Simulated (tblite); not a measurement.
# C2H3BrSi (SMILES C#C[SiH2]Br) at 3 levels

Aim: a comparison of 3 runs (GFN1-xTB, IPEA1-xTB, GFN2-xTB) of C2H3BrSi. 

The calculation is run with tblite 0.8.0.

15 further runs of the same task are left out: 15 set aside as unsound or not needed.

### Step 1. The structure to begin with

C2H3BrSi has 7 atoms, charge 0, and is taken as a singlet. SMILES: `C#C[SiH2]Br`. The Si3–H6 distance was set to 2.183 Å, away from the relaxed value. At this shape a bond of the SMILES string is far longer than usual.

Bond lengths: C1–C2 1.202 Å, C2–Si3 1.842 Å, Si3–Br4 2.231 Å, C1–H5 1.052 Å, Si3–H7 1.455 Å. Angles: C1–C2–Si3 179.1°, C2–Si3–Br4 106.6°, C2–C1–H5 179.7°, C2–Si3–H7 111.2°, Br4–Si3–H7 106.0°. A long bond or contact: Si3–H6 2.183 Å.

### Step 2. Energy and gradient at GFN1-xTB (run 1)

xtb_job.py

```python
# GFN1-xTB energy and gradient with ASE
import json
import numpy as np
from ase import Atoms
from ase.units import Bohr
from tblite.ase import TBLite
from ase.units import Hartree
from ase.units import Debye

molecule = Atoms(["C", "C", "Si", "Br", "H", "H", "H"], positions=Bohr * np.array([
    [-2.046662, -2.898229, -2.671315],
    [-0.602023, -1.393214, -1.773204],
    [1.585845, 0.953713, -0.422616],
    [0.657725, 4.645652, -2.234297],
    [-3.313629, -4.208244, -3.465605],
    [0.900549, 1.467826, 3.612911],
    [4.188810, 0.404256, -1.117072],
]))
start = molecule.get_positions()

molecule.calc = TBLite(method="GFN1-xTB", multiplicity=1, accuracy=0.1, verbosity=0)
print(f"Potential energy: {molecule.get_potential_energy() / Hartree:.6f} Eh")
print(f"Dipole: {np.linalg.norm(molecule.get_dipole_moment()) / Debye:.4f} D")
for a, q in zip(molecule, molecule.get_charges()):
    print(f"{a.symbol}{a.index + 1} {q:+.4f}")
print("Forces (eV/angstrom):")
for a, F in zip(molecule, molecule.get_forces()):
    print(f"{a.symbol:<2} {F[0]:11.6f} {F[1]:11.6f} {F[2]:11.6f}")
json.dump(dict(energy=molecule.get_potential_energy(), forces=molecule.get_forces().tolist(), dipole=molecule.get_dipole_moment().tolist(), charges=molecule.get_charges().tolist(),
               symbols=molecule.get_chemical_symbols(), start=start.tolist(), final=molecule.positions.tolist()), open("results.json", "w"))
```

Started as:

```
$ python xtb_job.py
```

Log:

```text
Potential energy: -11.508412 Eh
Dipole: 2.3324 D
C1 -0.0271
C2 -0.0881
Si3 +0.3095
Br4 -0.0646
H5 +0.0579
H6 -0.1395
H7 -0.0481
Forces (eV/angstrom):
C    -0.467524   -0.481477   -0.269907
C     0.755905    0.649390    0.748046
Si   -0.447618    0.548238    2.280716
Br   -0.043339    0.151985    0.063020
H    -0.219604   -0.229289   -0.164184
H     0.581587   -0.528961   -3.060288
H    -0.159407   -0.109886    0.402597
```

Run time: 1.3 s. Hardware: 1 thread of Intel Xeon at 2.50GHz (Skylake/Cascade Lake), shared host.

### Step 3. Energy and gradient at IPEA1-xTB (run 2)

xtb_job.py

```python
"""IPEA1-xTB energy and gradient with ASE"""
import json
import numpy as np
from ase import Atom, Atoms
from tblite.ase import TBLite
from ase.units import Hartree
from ase.units import Debye

molecule = Atoms([
    Atom("C", (-1.083047, -1.533677, -1.413599)),
    Atom("C", (-0.318577, -0.737257, -0.938339)),
    Atom("Si", (0.839193, 0.504683, -0.223639)),
    Atom("Br", (0.348053, 2.458373, -1.182339)),
    Atom("H", (-1.753497, -2.226907, -1.833919)),
    Atom("H", (0.476550, 0.776740, 1.911870)),
    Atom("H", (2.216623, 0.213923, -0.591129)),
])
start = molecule.get_positions()

molecule.calc = TBLite(method="IPEA1-xTB", accuracy=0.1, spin_polarization=1.0, verbosity=0)
print(f"Energy: {molecule.get_potential_energy() / Hartree:.6f} Eh")
print(f"Dipole: {np.linalg.norm(molecule.get_dipole_moment()) / Debye:.4f} D")
for a, q in zip(molecule, molecule.get_charges()):
    print(f"{a.symbol}{a.index + 1} {q:+.4f}")
print("Forces (eV/angstrom):")
for a, F in zip(molecule, molecule.get_forces()):
    print(f"{a.symbol:<2} {F[0]:11.6f} {F[1]:11.6f} {F[2]:11.6f}")
json.dump(dict(energy=molecule.get_potential_energy(), forces=molecule.get_forces().tolist(), dipole=molecule.get_dipole_moment().tolist(), charges=molecule.get_charges().tolist(),
               symbols=molecule.get_chemical_symbols(), start=start.tolist(), final=molecule.positions.tolist()), open("results.json", "w"))
```

Started as:

```
$ python xtb_job.py
```

Log:

```text
Energy: -12.174693 Eh
Dipole: 2.6698 D
C1 -0.0326
C2 -0.0609
Si3 +0.2133
Br4 -0.0422
H5 +0.0850
H6 -0.1045
H7 -0.0580
Forces (eV/angstrom):
C    -0.733828   -0.752466   -0.438996
C     1.327012    1.263696    1.182953
Si   -0.458315    0.905718    1.971863
Br    0.168919   -0.659329    0.522150
H    -0.173144   -0.190303   -0.137842
H     0.702394   -0.611976   -3.760064
H    -0.833038    0.044660    0.659937
```

Wall time 0.65 s (1 thread of Intel Xeon at 2.50GHz (Skylake/Cascade Lake), shared host).

### Step 4. Energy and gradient at GFN2-xTB (run 3)

script.py

```python
import json
import numpy as np
from tblite.interface import Calculator

symbols = ["C", "C", "Si", "Br", "H", "H", "H"]
numbers = np.array([6, 6, 14, 35, 1, 1, 1])
positions = np.array([  # bohr
    [-2.046662, -2.898229, -2.671315],
    [-0.602023, -1.393214, -1.773204],
    [1.585845, 0.953713, -0.422616],
    [0.657725, 4.645652, -2.234297],
    [-3.313629, -4.208244, -3.465605],
    [0.900549, 1.467826, 3.612911],
    [4.188810, 0.404256, -1.117072],
])

calculator = Calculator("GFN2-xTB", numbers, positions, charge=0, uhf=0)
calculator.set("verbosity", 0)
calculator.set("accuracy", 0.1)
calculator.add("spin-polarization", 1.0)
wfn = calculator.singlepoint()

print(f"E(total): {wfn.get('energy') * 627.5095:.8f} kcal/mol")
eps = np.atleast_2d(wfn.get("orbital-energies")) * 27.211386
occ = np.atleast_2d(wfn.get("orbital-occupations"))
filled = occ.sum(axis=0) if eps.shape[0] == 1 else occ[0]
homo = np.nonzero(filled > 0.5)[0].max()
print(f"HOMO {eps[0, homo]:.4f} eV")
if homo + 1 < eps.shape[1]:
    print(f"LUMO {eps[0, homo + 1]:.4f} eV, gap {eps[0, homo + 1] - eps[0, homo]:.4f} eV")
mu = wfn.get("dipole") * 2.541746
print(f"dipole: {np.linalg.norm(mu):.4f} D, components " + " ".join(f"{c:.4f}" for c in mu))
q = wfn.get("charges")
g = wfn.get("gradient")
print("atom     charge      dE/dx        dE/dy        dE/dz   (Eh/bohr)")
for i, s in enumerate(symbols):
    print(f"{s:<2}{i + 1:<3} {q[i]:9.4f} {g[i, 0]:12.7f} {g[i, 1]:12.7f} {g[i, 2]:12.7f}")
print(f"gradient norm {np.linalg.norm(g):.6f} Eh/bohr")
out = {k: np.asarray(wfn.get(k)).tolist() for k in ("energy", "gradient", "charges", "dipole", "orbital-energies", "orbital-occupations")}
out.update(symbols=symbols, positions=(positions * 0.529177210903).tolist())
json.dump(out, open("results.json", "w"))
```

Started as:

```
$ python script.py
```

Log:

```text
E(total): -7237.37003165 kcal/mol
HOMO -11.0262 eV
LUMO -7.6759 eV, gap 3.3502 eV
dipole: 4.7011 D, components 1.0430 -4.5813 0.1579
atom     charge      dE/dx        dE/dy        dE/dz   (Eh/bohr)
C 1     -0.0583    0.0008938    0.0003264    0.0000025
C 2     -0.1029   -0.0020080   -0.0030463   -0.0043871
Si3      0.5280    0.0093746   -0.0058227   -0.0419362
Br4     -0.2151   -0.0000535    0.0019068   -0.0029121
H 5      0.0910   -0.0000928    0.0001992    0.0002131
H 6     -0.1870   -0.0092008    0.0070749    0.0534169
H 7     -0.0556    0.0010868   -0.0006382   -0.0043970
gradient norm 0.070250 Eh/bohr
```

It took 1 s on 1 thread of Intel Xeon at 2.50GHz (Skylake/Cascade Lake), shared host.

### Step 5. All runs side by side

| run | level | spin polarization | energy (Eh) | dipole moment (D) | largest force (eV/Å) | wall time |
| --- | --- | --- | --- | --- | --- | --- |
| 1 | GFN1-xTB | – | -11.508412 | 2.33 | 3.160 | 1.3 s |
| 2 | IPEA1-xTB | 1 | -12.174693 | 2.67 | 3.874 | 0.65 s |
| 3 | GFN2-xTB | 1 | -11.533483 | 4.70 | 2.811 | 1 s |

### Step 6. Results

```
                       quantity         value
            run 3: total energy  -11.53348 Eh
           run 3: dipole moment        4.70 D
             run 3: HOMO energy     -11.03 eV
             run 3: LUMO energy      -7.68 eV
           run 3: HOMO–LUMO gap       3.35 eV
run 3: largest force on an atom    2.811 eV/Å
```

**Reading.** The dipole moment (its size) runs from 2.33 D (GFN1-xTB) to 4.70 D (GFN2-xTB). Force-field and semi-empirical energies have zeros of their own, so their totals don't compare. All runs together took 3 s, the longest 1.3 s.
